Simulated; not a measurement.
# NaRu: the cost of one run

Method: DFT PBE, scalar-relativistic, plane waves, PAW.

1 further run of the same task is left out (it didn't finish).

## (1) Starting point

It takes space group Ama2 (No. 40, orthorhombic). The conventional cell has a = 4.025 Å, b = 5.791 Å, c = 7.227 Å, α = 90.00°, β = 90.00°, γ = 90.00°. Around Na (site symmetry m) lie 2 Ru at 2.20 to 2.52 Å. Ru (site symmetry m) is surrounded by 2 Ru at 2.01 Å and 1 Na at 2.20 Å.

Structure file:

```xyz
4
Lattice="4.0255 0.0000 0.0000 0.0000 2.8953 3.6133 0.0000 -2.8953 3.6133" Properties=species:S:1:pos:R:3 pbc="T T T"
Na    3.0191   -0.9651    5.5889
Na    1.0064    0.9651    5.5889
Ru    1.0064   -0.0104    3.6133
Ru    3.0191    0.0104    3.6133
```

This is candidate A: random cell with space group Ama2 (No. 40).

## (2) A loose first relaxation (candidate A)

input.yaml reads:

```yaml
crystal:
  lattice:
    - [4.0254608728, 0.0, 0.0]
    - [0.0, 2.8953350182, 3.6133318835]
    - [0.0, -2.8953350182, 3.6133318835]
  atoms:
    - { symbol: Na, position: [0.75, 0.6067121825, 0.9400455159] }
    - { symbol: Na, position: [0.25, 0.9400455159, 0.6067121825] }
    - { symbol: Ru, position: [0.25, 0.4982036025, 0.5017963975] }
    - { symbol: Ru, position: [0.75, 0.5017963975, 0.4982036025] }
basis:
  ecutwfc: 420
kpoints:
  mp_grid: { grid: [4, 4, 4] }
hamiltonian:
  xc: pbe
scf:
  occupations: { method: gaussian, width: 0.1 }
  lower_state_search: "off"
output:
  forces: true
  stress: true
  eigenvalues: true
relax:
  adjacent_minimum: "off"
  f_tol: 0.04
  max_steps: 70
  cell: { stress_tol: 0.4 }
```

The run is started by

```sh
> dft run input.yaml --threads 1 --pin off --max-ram 2560MiB --backend cpu --events-out ev --progress --plain --runs-dir out
```

Q: Estimate wall time and peak memory on 1 thread of Intel Xeon Platinum 8488C (Sapphire Rapids), shared host.

About 65 s, with a peak of 0.43 GiB.
